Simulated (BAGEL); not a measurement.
# HF/STO-3G (density fitting with qzvpp-jkfit) run of CH4ClNSi (SMILES [H]/N=C(/[SiH3])Cl)

Aim: the vertical singlet–triplet gap of CH4ClNSi at HF/STO-3G (density fitting with qzvpp-jkfit), from 2 runs. 

The results are computed with BAGEL 1.2.2.

2 further runs of the same task are left out: 2 set aside as unsound or not needed.

## Step 1: The molecule

The species is CH4ClNSi (8 atoms), meant as a singlet with charge 0. As SMILES, `[H]/N=C(/[SiH3])Cl`. The coordinates come from a PBE0-D4/def2-TZVP relaxation.

Bond lengths: N1–C2 1.248 Å, C2–Si3 1.893 Å, C2–Cl4 1.786 Å, N1–H5 1.020 Å, Si3–H6 1.482 Å, Si3–H7 1.482 Å, Si3–H8 1.480 Å. Angles: N1–C2–Si3 124.3°, N1–C2–Cl4 123.1°, Si3–C2–Cl4 112.7°, C2–N1–H5 114.3°, C2–Si3–H6 107.8°, C2–Si3–H7 107.7°, C2–Si3–H8 108.6°, H6–Si3–H7 109.8°, H6–Si3–H8 111.4°, H7–Si3–H8 111.4°.

## Step 2: The energy at HF/STO-3G (density fitting with qzvpp-jkfit)

File input.json:

```json
{ "bagel" : [

{
  "title" : "molecule",
  "basis" : "sto-3g",
  "df_basis" : "qzvpp-jkfit",
  "angstrom" : true,
  "geometry" : [
    { "atom" : "N", "xyz" : [   -0.134000,    1.454700,   -0.961900 ] },
    { "atom" : "C", "xyz" : [   -0.418500,    0.335400,   -0.490000 ] },
    { "atom" : "Si", "xyz" : [    0.653400,   -0.598300,    0.760300 ] },
    { "atom" : "Cl", "xyz" : [   -1.899100,   -0.560600,   -0.931300 ] },
    { "atom" : "H", "xyz" : [   -0.820600,    1.817500,   -1.623900 ] },
    { "atom" : "H", "xyz" : [    1.022600,   -1.900500,    0.155700 ] },
    { "atom" : "H", "xyz" : [   -0.163500,   -0.822600,    1.976900 ] },
    { "atom" : "H", "xyz" : [    1.851900,    0.217300,    1.058400 ] }
  ]
},
{
  "title" : "hf"
},
{
  "title" : "print",
  "file" : "orbitals.molden",
  "orbitals" : true
}

]}
```

Launch:

```bash
BAGEL_NUM_THREADS=1 BAGEL input.json > input.out
```

Output:

```text
* using 1 threads per process

  ===============================================================
  ===============================================================

  *** Geometry ***

  { "atom" : "N", "xyz" : [     -0.253223,      2.748985,     -1.817728 ] },
  { "atom" : "C", "xyz" : [     -0.790850,      0.633814,     -0.925966 ] },
  { "atom" : "Si", "xyz" : [      1.234747,     -1.130623,      1.436759 ] },
  { "atom" : "Cl", "xyz" : [     -3.588779,     -1.059380,     -1.759902 ] },
  { "atom" : "H", "xyz" : [     -1.550709,      3.434577,     -3.068726 ] },
  { "atom" : "H", "xyz" : [      1.932434,     -3.591425,      0.294230 ] },
  { "atom" : "H", "xyz" : [     -0.308970,     -1.554489,      3.735800 ] },
  { "atom" : "H", "xyz" : [      3.499584,      0.410637,      2.000086 ] },

  Number of auxiliary basis functions:      480

  Since a DF basis is specified, we compute 2- and 3-index integrals:
    o Being stored without compression. Storage requirement is 0.004 GB

  Number of basis functions:       32
  Number of electrons      :       48

    * METHOD: MOLECULE                             0.17

  *** RHF ***

  === Nuclear Repulsion ===
   195.4026274699

      * DIIS with orbital gradients will be used.

  === RHF iteration (sto-3g) ===
      0       -833.51810279          0.01810536           0.02
      1       -833.58864094          0.01150724           0.02
      2       -833.62212434          0.00145967           0.02
      3       -833.62364065          0.00049959           0.02
      4       -833.62389482          0.00016823           0.02
      5       -833.62392163          0.00002970           0.02
      6       -833.62392227          0.00000695           0.02
      7       -833.62392231          0.00000138           0.02
      8       -833.62392231          0.00000060           0.02
      9       -833.62392231          0.00000013           0.02
     10       -833.62392231          0.00000003           0.02
     11       -833.62392231          0.00000001           0.02
     12       -833.62392231          0.00000000           0.02
    * SCF iteration converged.

    * Permanent dipole moment:
           (   -0.421666,     0.020313,    -0.287563) a.u.

    * METHOD: HF                                   0.35

    * METHOD: PRINT                                0.00

  ===============================================================
```

Run time: 0.68 s. Hardware: 1 thread of Arm Neoverse V1, shared host.

## Step 3: The triplet at the same level

input.json: that of step 2 with these lines changed.

```diff
@@ -19,3 +19,4 @@
 {
-  "title" : "hf"
+  "title" : "uhf",
+  "nopen" : 2
 },
```

Launch:

```bash
BAGEL_NUM_THREADS=1 BAGEL input.json > input.out
```

Output:

```text
* using 1 threads per process

  ===============================================================
  ===============================================================

  *** Geometry ***

  { "atom" : "N", "xyz" : [     -0.253223,      2.748985,     -1.817728 ] },
  { "atom" : "C", "xyz" : [     -0.790850,      0.633814,     -0.925966 ] },
  { "atom" : "Si", "xyz" : [      1.234747,     -1.130623,      1.436759 ] },
  { "atom" : "Cl", "xyz" : [     -3.588779,     -1.059380,     -1.759902 ] },
  { "atom" : "H", "xyz" : [     -1.550709,      3.434577,     -3.068726 ] },
  { "atom" : "H", "xyz" : [      1.932434,     -3.591425,      0.294230 ] },
  { "atom" : "H", "xyz" : [     -0.308970,     -1.554489,      3.735800 ] },
  { "atom" : "H", "xyz" : [      3.499584,      0.410637,      2.000086 ] },

  Number of auxiliary basis functions:      480

  Since a DF basis is specified, we compute 2- and 3-index integrals:
    o Being stored without compression. Storage requirement is 0.004 GB

  Number of basis functions:       32
  Number of electrons      :       48

    * METHOD: MOLECULE                             0.17

  *** Open-shell HF ***

  === Nuclear Repulsion ===
   195.4026274699

      * DIIS with orbital gradients will be used.

  === UHF iteration (sto-3g) ===
      0       -833.31108337          0.02720858           0.04
      1       -833.40232123          0.01643447           0.04
      2       -833.43774238          0.00828770           0.04
      3       -833.45279741          0.00510281           0.04
      4       -833.47108715          0.00254320           0.04
      5       -833.47358285          0.00110846           0.04
      6       -833.47435316          0.00046545           0.04
      7       -833.47441317          0.00028518           0.04
      8       -833.47445083          0.00003277           0.04
      9       -833.47445350          0.00001248           0.04
     10       -833.47445435          0.00000606           0.04
     11       -833.47445455          0.00000259           0.04
     12       -833.47445457          0.00000114           0.04
     13       -833.47445458          0.00000046           0.04
     14       -833.47445458          0.00000022           0.04
     15       -833.47445458          0.00000018           0.04
     16       -833.47445458          0.00000017           0.04
     17       -833.47445458          0.00000017           0.04
     18       -833.47445458          0.00000016           0.04
     19       -833.47445458          0.00000013           0.04
     20       -833.47445458          0.00000009           0.04
     21       -833.47445458          0.00000004           0.04
     22       -833.47445458          0.00000002           0.04
     23       -833.47445458          0.00000001           0.04
    * SCF iteration converged.

    * S^2 (UHF) is 2.0108

    * Permanent dipole moment:
           (   -0.575142,    -0.598296,    -0.024472) a.u.

    * METHOD: UHF                                  1.08

    * METHOD: PRINT                                0.00

  ===============================================================
```

It took 1.4 s on 1 thread of Arm Neoverse V1, shared host.

## Step 4: What came out

At HF/STO-3G (density fitting with qzvpp-jkfit):

```
                                        quantity          value
                           singlet: total energy  -833.62392 Eh
                          singlet: dipole moment         1.30 D
                            singlet: HOMO energy       -9.38 eV
                            singlet: LUMO energy        7.32 eV
                          singlet: HOMO–LUMO gap       16.70 eV
                           triplet: total energy  -833.47445 Eh
                          triplet: dipole moment         2.11 D
                                   triplet: ⟨S²⟩          2.011
vertical energy of the triplet above the singlet       4.067 eV
```

At this shape the triplet lies 4.07 eV (94 kcal/mol) above the singlet. In a minimal basis such a difference can be off by several eV, whatever the method.
